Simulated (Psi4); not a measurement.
**B3LYP/def2-SVP (core potential) run of WOF4 (SMILES O=[W](F)(F)(F)F)**

Aim: the vertical ionisation energy of WOF4 at B3LYP/def2-SVP (core potential), from 2 runs. 

Program for the calculation: Psi4 1.11.

16 further runs of the same task are left out: 13 that didn't finish, 3 set aside as unsound or not needed.

## Step 1: The molecule

The species is WOF4 (6 atoms), meant as a singlet with charge 0. SMILES: `O=[W](F)(F)(F)F`. The shape is that of a PBE0-D4/def2-TZVP optimisation.

Bond lengths: O1–W2 1.671 Å, W2–F3 1.848 Å, W2–F4 1.848 Å, W2–F5 1.848 Å, W2–F6 1.848 Å. Angles: O1–W2–F3 105.1°, O1–W2–F4 105.1°, O1–W2–F5 105.1°, O1–W2–F6 105.1°, F3–W2–F4 86.1°, F3–W2–F5 149.8°, F3–W2–F6 86.1°, F4–W2–F5 86.1°, F4–W2–F6 149.8°, F5–W2–F6 86.1°.

## Step 2: Energy and forces at B3LYP/def2-SVP (core potential)

Input file job.inp:

```
memory 2.2 GB

molecule system {
  0 1
  O
  W 1 1.670523
  F 2 1.847651 1 105.12326
  F 2 1.847655 1 105.11785 3 -90.0008
  F 2 1.84766 1 105.12317 4 -89.99942
  F 2 1.847657 1 105.11781 4 -179.99992
  symmetry c1
  no_reorient
  no_com
}

set globals {
  basis def2-SVP
  puream true
  e_convergence 1e-09
  d_convergence 1e-08
  scf_type pk
  dft_radial_points 99
  dft_spherical_points 590
}

result, w = gradient("b3lyp", return_wfn=True)
```

Command:

```console
$ psi4 job.inp job.out -n 1
```

job.out, shortened:

```text
[...]
    !!!  WARNING: ECP capability is in beta. Please check occupations closely.  !!!
[...]
  Running in c1 symmetry.
[...]
  Nuclear repulsion =  326.344070244008321
[...]
  Multiplicity = 1
[...]
  Nalpha       = 29
  Nbeta        = 29
[...]
    Number of basis functions: 102
[...]
   @RKS iter   1:  -540.72237358061716   -6.63557e-01   1.44947e-02 DIIS/ADIIS
[...]
   @RKS iter  13:  -541.59278321959448   -3.03544e-11   7.93025e-09 DIIS
[...]
    Orbital Energies [Eh]
    ---------------------
    Doubly Occupied:
       1A    -24.730542     2A    -24.730455     3A    -24.730369
       4A    -24.730364     5A    -19.226262     6A     -3.171138
       7A     -1.824753     8A     -1.820024     9A     -1.820024
      10A     -1.205371    11A     -1.199124    12A     -1.170560
      13A     -1.170553    14A     -0.982673    15A     -0.568873
      16A     -0.550356    17A     -0.549943    18A     -0.538307
      19A     -0.538304    20A     -0.504315    21A     -0.472257
      22A     -0.472254    23A     -0.463474    24A     -0.463472
      25A     -0.459012    26A     -0.443121    27A     -0.433699
      28A     -0.416231    29A     -0.416228
[...]
  @RKS Final Energy:  -541.59278321959448
   => Energetics <=
    Nuclear Repulsion Energy =            326.3440702440083214
    One-Electron Energy =               -1422.6292396219059810
    Two-Electron Energy =                 601.6924477419413506
    DFT Exchange-Correlation Energy =     -47.0000615836382423
    Empirical Dispersion Energy =           0.0000000000000000
    VV10 Nonlocal Energy =                  0.0000000000000000
    Total Energy =                       -541.5927832195944802
[...]
 Multipole Moments:
 ------------------------------------------------------------------------------------
     Multipole            Electronic (a.u.)      Nuclear  (a.u.)        Total (a.u.)
 ------------------------------------------------------------------------------------
 L = 1.  Multiply by 2.5417464519 to convert [e a0] to [Debye]
 Dipole X            :         -0.0000961            0.0000862           -0.0000098
 Dipole Y            :         -0.0001355            0.0001129           -0.0000226
 Dipole Z            :         -3.4393084            3.5985172            0.1592088
 Magnitude           :                                                    0.1592088
[...]
  -Total Gradient:
     Atom            X                  Y                   Z
    ------   -----------------  -----------------  -----------------
       1        0.000000070382     0.000000168363     0.016944818546
       2       -0.000001482224    -0.000005569368    -0.004611470094
       3       -0.000063877469     0.011500418560    -0.003027202675
       4        0.011499339636     0.000067173885    -0.003028325403
       5        0.000064221051    -0.011494912573    -0.003025879559
       6       -0.011498256775    -0.000067279063    -0.003027985480
[...]
```

Run time: 51 s. Hardware: 1 thread of Intel Xeon at 2.50GHz (Skylake/Cascade Lake), shared host; peak memory 1.2 GiB.

## Step 3: The doublet cation

Input file input.inp:

```
memory 2200 MB

molecule {
  1 2
  O     -1.628740    -0.246930    -0.471180
  W     -0.040770    -0.006180    -0.011790
  F     -0.123740     1.167320     1.412930
  F      0.534690     1.440420    -1.006790
  F      0.958650    -1.040750    -1.171390
  F      0.299900    -1.313890     1.248240
  symmetry c1
  no_reorient
  no_com
}

set {
  reference uks
  puream true
  e_convergence 1e-09
  d_convergence 1e-08
  scf_type pk
  dft_radial_points 99
  dft_spherical_points 590
  maxiter 100
}

result, w = gradient('b3lyp/def2-SVP', return_wfn=True)
oeprop(w, 'DIPOLE', 'MULLIKEN_CHARGES', 'LOWDIN_CHARGES')
```

Command:

```console
$ psi4 -i input.inp -o input.out -n 1
```

input.out, shortened:

```text
[...]
    !!!  WARNING: ECP capability is in beta. Please check occupations closely.  !!!
[...]
  Running in c1 symmetry.
[...]
  Nuclear repulsion =  326.344038875797992
[...]
  Multiplicity = 2
[...]
  Nalpha       = 29
  Nbeta        = 28
[...]
    Number of basis functions: 102
[...]
   @UKS iter   1:  -540.45823263572254   -3.34838e-03   1.16165e-02 DIIS/ADIIS
[...]
   @UKS iter  33:  -541.08242534243982   -3.75167e-12   5.85788e-09 DIIS
[...]
   @S^2 Observed:                7.626414256E-01
[...]
  @UKS Final Energy:  -541.08242534243982
   => Energetics <=
    Nuclear Repulsion Energy =            326.3440388757979918
    One-Electron Energy =               -1407.1984787116489315
    Two-Electron Energy =                 586.4081765097404286
    DFT Exchange-Correlation Energy =     -46.6361620163294006
    Empirical Dispersion Energy =           0.0000000000000000
    VV10 Nonlocal Energy =                  0.0000000000000000
    Total Energy =                       -541.0824253424398194
[...]
  -Total Gradient:
     Atom            X                  Y                   Z
    ------   -----------------  -----------------  -----------------
       1        0.129212469662     0.019589763069     0.037380403855
       2       -0.149191823941    -0.022615904492    -0.043157552836
       3        0.002082630254     0.007202356590     0.008322993247
       4        0.005600303397     0.008554070422    -0.004539907144
       5        0.008008109451    -0.005675498084    -0.005407069608
       6        0.004490804128    -0.007024097736     0.007459721940
[...]
 Multipole Moments:
 ------------------------------------------------------------------------------------
     Multipole            Electronic (a.u.)      Nuclear  (a.u.)        Total (a.u.)
 ------------------------------------------------------------------------------------
 L = 1.  Multiply by 2.5417464519 to convert [e a0] to [Debye]
 Dipole X            :         -3.2102597            2.6924818           -0.5177779
 Dipole Y            :         -0.4865582            0.4080675           -0.0784907
 Dipole Z            :         -0.9291176            0.7793420           -0.1497757
 Magnitude           :                                                    0.5446903
[...]
```

Run time: 2.3 min. Hardware: 1 thread of Intel Xeon at 2.50GHz (Skylake/Cascade Lake), shared host; peak memory 1.2 GiB.

## Step 4: Outcome

At B3LYP/def2-SVP (core potential):

| quantity | value |
| --- | --- |
| singlet WOF4: total energy | -541.59278 Eh |
| singlet WOF4: dipole moment | 0.40 D |
| singlet WOF4: HOMO energy | -11.33 eV |
| singlet WOF4: LUMO energy | -4.31 eV |
| singlet WOF4: HOMO–LUMO gap | 7.01 eV |
| singlet WOF4: largest force on an atom | 0.871 eV/Å |
| doublet cation: total energy | -541.08243 Eh |
| doublet cation: HOMO energy (highest over α and β) | -18.41 eV |
| doublet cation: LUMO energy (lowest over α and β) | -16.46 eV |
| doublet cation: ⟨S²⟩ | 0.763 |
| doublet cation: largest force on an atom | 8.071 eV/Å |
| vertical ionisation energy (to the doublet cation) | 13.888 eV |

In words: Removing an electron at fixed nuclei costs 13.89 eV (1340 kJ/mol). The largest force (singlet WOF4) is 0.87 eV/Å: the shape isn't a stationary point for this species at this level. −ε(HOMO) before ionisation, 11.33 eV, is 2.56 eV below this ionisation energy.
